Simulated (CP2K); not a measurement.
**GFN2-xTB run of C2H6In (SMILES [CH2][InH][CH3])**

Aim: the energy difference between two shapes of C2H6In at GFN2-xTB, from 2 runs. 

Program for the calculation: CP2K 2026.2.

3 further runs of the same task are left out: 3 set aside as unsound or not needed.

### Step 1. Starting point

The species is C2H6In (9 atoms), meant as a doublet with charge 0. As SMILES, `[CH2][InH][CH3]`. The shape comes from GFN2-xTB, which is rough for such elements, and wasn't checked as a minimum. This is one conformer, not always the lowest.

Bond lengths: C1–In2 2.168 Å, In2–C3 2.219 Å, C1–H4 1.083 Å, C1–H5 1.084 Å, In2–H6 1.740 Å, C3–H7 1.090 Å, C3–H8 1.090 Å, C3–H9 1.090 Å. Some angles: C1–In2–C3 123.5°, C1–In2–H6 115.2°, C3–In2–H6 121.3°, In2–C1–H4 124.3°, In2–C1–H5 121.7°, In2–C3–H7 108.3°, In2–C3–H8 110.6°, In2–C3–H9 110.8°, H4–C1–H5 113.9°, H7–C3–H8 109.2°.

### Step 2. Energy and gradient at GFN2-xTB

The input, molecule.xyz:

```xyz
9

C     -0.444240     0.447570    -2.048990
In     0.723370     0.057790    -0.264480
C     -0.176570    -0.368910     1.718170
H     -0.020810     0.611760    -3.032300
H     -1.527460     0.481990    -2.025520
H      2.448950     0.090640    -0.485990
H     -1.260420    -0.297820     1.624100
H      0.089100    -1.371680     2.052610
H      0.168070     0.348650     2.462410
```

The input, gas.inp:

```
&GLOBAL
 PROJECT gas
 RUN_TYPE ENERGY_FORCE
 PRINT_LEVEL MEDIUM
&END GLOBAL

&FORCE_EVAL
 METHOD Quickstep
 &DFT
  CHARGE 0
  MULTIPLICITY 2
  UKS T
  &QS
   METHOD XTB
   EPS_DEFAULT 1.0E-10
   &XTB
    GFN_TYPE TBLITE
    &TBLITE
     METHOD GFN2
    &END TBLITE
    CHECK_ATOMIC_CHARGES F
   &END XTB
  &END QS
  &POISSON
   PERIODIC NONE
   POISSON_SOLVER ANALYTIC
  &END POISSON
  &SCF
   SCF_GUESS ATOMIC
   EPS_SCF 1.0E-06
   MAX_SCF 150
   ADDED_MOS 8
   &DIAGONALIZATION
    ALGORITHM STANDARD
   &END DIAGONALIZATION
   &MIXING
    METHOD DIRECT_P_MIXING
    ALPHA 0.4
   &END MIXING
  &END SCF
  &PRINT
   &MOMENTS
    PERIODIC F
    REFERENCE COM
    MAX_MOMENT 1
   &END MOMENTS
   &MO ON
    ENERGIES T
    OCCUPATION_NUMBERS T
    NDIGITS 6
    &EACH
     QS_SCF 0
    &END EACH
    ADD_LAST NUMERIC
   &END MO
   &HIRSHFELD OFF
   &END HIRSHFELD
  &END PRINT
 &END DFT
 &SUBSYS
  &CELL
   ABC [angstrom] 20 18 21.5
   PERIODIC NONE
  &END CELL
  &TOPOLOGY
   COORD_FILE_NAME molecule.xyz
   COORD_FILE_FORMAT XYZ
   &CENTER_COORDINATES
   &END CENTER_COORDINATES
  &END TOPOLOGY
 &END SUBSYS
 &PRINT
  &FORCES ON
  &END FORCES
 &END PRINT
&END FORCE_EVAL
```

Command:

```
$ OMP_NUM_THREADS=1 cp2k.psmp -i gas.inp > gas.out 2>&1
```

What it wrote:

```text
CP2K| version string:                                       CP2K version 2026.2
[...]
 GLOBAL| Method name                                                        CP2K
[...]
 GLOBAL| Run type                                                   ENERGY_FORCE
[...]
                             - Atoms:                                          9
[...]
                             - Spherical basis functions:                     23
[...]
 Number of electrons:                                                          9
[...]
  *** SCF run converged in    15 steps ***
[...]
  Fermi energy:                                                -0.34285169026553
[...]
 TB_DIPOLE| Moment [Debye]         -1.10992651      -0.09682313       0.47629813
 TB_DIPOLE| Derivative [a.u.]       0.00000000       0.00000000       0.00000000
[...]
 ENERGY| Total FORCE_EVAL ( QS ) energy [hartree]             -8.412351304890509
 FORCES| Atomic forces [hartree/bohr]
 FORCES|   Atom     x               y               z               |f|
 FORCES|      1 -8.57228595E-04  3.50417417E-04 -1.85024278E-03   2.06906538E-03
 FORCES|      2  4.44066416E-04 -3.87738373E-04  1.27175764E-03   1.40175017E-03
 FORCES|      3  6.26541183E-05 -7.76287700E-05  3.43135134E-04   3.57342251E-04
 FORCES|      4  2.96975214E-04  9.41998089E-05 -1.22981219E-04   3.34951134E-04
 FORCES|      5 -5.15453255E-04 -5.31958804E-05  2.94405404E-04   5.95983558E-04
 FORCES|      6  6.75085717E-04  1.52731195E-06  1.30485479E-05   6.75213538E-04
 FORCES|      7  3.00160989E-05  1.91354904E-05 -1.47910877E-05   3.85474962E-05
 FORCES|      8 -4.66720845E-05  1.04233958E-04  1.26975229E-05   1.14909654E-04
 FORCES|      9 -8.94436302E-05 -5.09509634E-05  5.29708314E-05   1.15767321E-04
 FORCES| Sum    -1.85656070E-16  2.47401383E-17 -4.57397792E-17
 FORCES| Total atomic force                                       1.92801395E-16
[...]
```

Run time: 0.3 s. Hardware: 1 thread of Arm Neoverse V1, shared host.

### Step 3. The distorted shape

The input, molecule.xyz:

```xyz
9

C     -0.453945     0.416152    -2.049835
In     0.745576     0.104540    -0.268554
C     -0.162544    -0.360985     1.719665
H     -0.010427     0.617535    -3.021777
H     -1.492702     0.466831    -2.045012
H      2.486024     0.089531    -0.524555
H     -1.271571    -0.305121     1.630628
H      0.065233    -1.374659     2.048393
H      0.182038     0.332118     2.461638
```

The input, molecule.inp:

```
&FORCE_EVAL
  METHOD QS
  &DFT
    MULTIPLICITY 2
    SPIN_POLARIZED T
    &QS
      METHOD XTB
      EPS_DEFAULT 1.0E-10
      &XTB
        GFN_TYPE TBLITE
        &TBLITE
          METHOD GFN2
        &END TBLITE
        CHECK_ATOMIC_CHARGES F
      &END XTB
    &END QS
    ! no periodic images
    &POISSON
      PERIODIC NONE
      POISSON_SOLVER ANALYTIC
    &END POISSON
    &SCF
      SCF_GUESS ATOMIC
      EPS_SCF 1.0E-06
      MAX_SCF 150
      ADDED_MOS 8
      &DIAGONALIZATION
        ALGORITHM STANDARD
      &END DIAGONALIZATION
      &MIXING
        METHOD DIRECT_P_MIXING
        ALPHA 0.4
      &END MIXING
    &END SCF
    &PRINT
      &MOMENTS
        PERIODIC F
        REFERENCE COM
        MAX_MOMENT 1
      &END MOMENTS
      &MO ON
        ENERGIES T
        OCCUPATION_NUMBERS T
        NDIGITS 6
        &EACH
          QS_SCF 0
        &END EACH
        ADD_LAST NUMERIC
      &END MO
      &HIRSHFELD OFF
      &END HIRSHFELD
    &END PRINT
  &END DFT
  &SUBSYS
    ! vacuum box
    &CELL
      ABC 20 18 21.5
      PERIODIC NONE
    &END CELL
    &TOPOLOGY
      COORD_FILE_NAME molecule.xyz
      COORD_FILE_FORMAT XYZ
      &CENTER_COORDINATES
      &END CENTER_COORDINATES
    &END TOPOLOGY
  &END SUBSYS
  ! extra output
  &PRINT
    &FORCES ON
    &END FORCES
  &END PRINT
&END FORCE_EVAL
&GLOBAL
  PROJECT_NAME molecule
  RUN_TYPE ENERGY_FORCE
  PRINT_LEVEL MEDIUM
&END GLOBAL
```

Command:

```
$ OMP_NUM_THREADS=1 cp2k.psmp molecule.inp > molecule.out
```

What it wrote:

```text
CP2K| version string:                                       CP2K version 2026.2
[...]
 GLOBAL| Method name                                                        CP2K
[...]
 GLOBAL| Run type                                                   ENERGY_FORCE
[...]
                             - Atoms:                                          9
[...]
                             - Spherical basis functions:                     23
[...]
 Number of electrons:                                                          9
[...]
  *** SCF run converged in    15 steps ***
[...]
  Fermi energy:                                                -0.34344586361059
[...]
 TB_DIPOLE| Moment [Debye]         -1.09462029      -0.03558844       0.46594177
 TB_DIPOLE| Derivative [a.u.]       0.00000000       0.00000000       0.00000000
[...]
 ENERGY| Total FORCE_EVAL ( QS ) energy [hartree]             -8.410160811960125
 FORCES| Atomic forces [hartree/bohr]
 FORCES|   Atom     x               y               z               |f|
 FORCES|      1  3.00267666E-02  1.32914425E-03 -4.81519784E-03   3.04394393E-02
 FORCES|      2  2.83749670E-04 -4.46855323E-03  3.14513847E-03   5.47178013E-03
 FORCES|      3 -1.57962666E-02 -7.44913713E-03 -8.19881674E-03   1.92933221E-02
 FORCES|      4  2.32196822E-04 -6.78622071E-04  1.21855940E-03   1.41397676E-03
 FORCES|      5 -3.07347614E-02  7.40566244E-04  1.67978394E-03   3.07895384E-02
 FORCES|      6 -1.91713724E-03  9.30082610E-04  6.68042522E-04   2.23310315E-03
 FORCES|      7  1.23828406E-02  2.91630605E-03 -3.10657400E-04   1.27254112E-02
 FORCES|      8  3.46129595E-03 -1.89161402E-05 -1.02478751E-03   3.60986383E-03
 FORCES|      9  2.06131554E-03  6.69912941E-03  7.63793516E-03   1.03665525E-02
 FORCES| Sum     3.20923843E-17 -2.25514052E-17 -2.68882139E-17
 FORCES| Total atomic force                                       4.75548426E-17
[...]
```

Wall time 0.32 s (1 thread of Arm Neoverse V1, shared host).

### Step 4. Outcome

Level: GFN2-xTB.

```
                                                  quantity        value
                                 first shape: total energy  -8.41235 Eh
    first shape: dipole moment (from atomic charges alone)       1.21 D
           first shape: HOMO energy (highest over α and β)     -9.98 eV
            first shape: LUMO energy (lowest over α and β)     -8.68 eV
                     first shape: largest force on an atom   0.106 eV/Å
                             distorted shape: total energy  -8.41016 Eh
distorted shape: dipole moment (from atomic charges alone)       1.19 D
       distorted shape: HOMO energy (highest over α and β)    -10.00 eV
        distorted shape: LUMO energy (lowest over α and β)     -8.69 eV
                 distorted shape: largest force on an atom   1.583 eV/Å
                    energy change with the atoms displaced     0.060 eV
```

**Reading.** With the atoms displaced the energy rises by 0.06 eV (1.4 kcal/mol). The first shape isn't relaxed at this level, so the change isn't measured from a minimum. The dipole (first shape) comes from point charges on the atoms alone, without atomic dipoles, so it is partial. The dipole (distorted shape) comes from point charges on the atoms alone, without atomic dipoles, so it is partial.
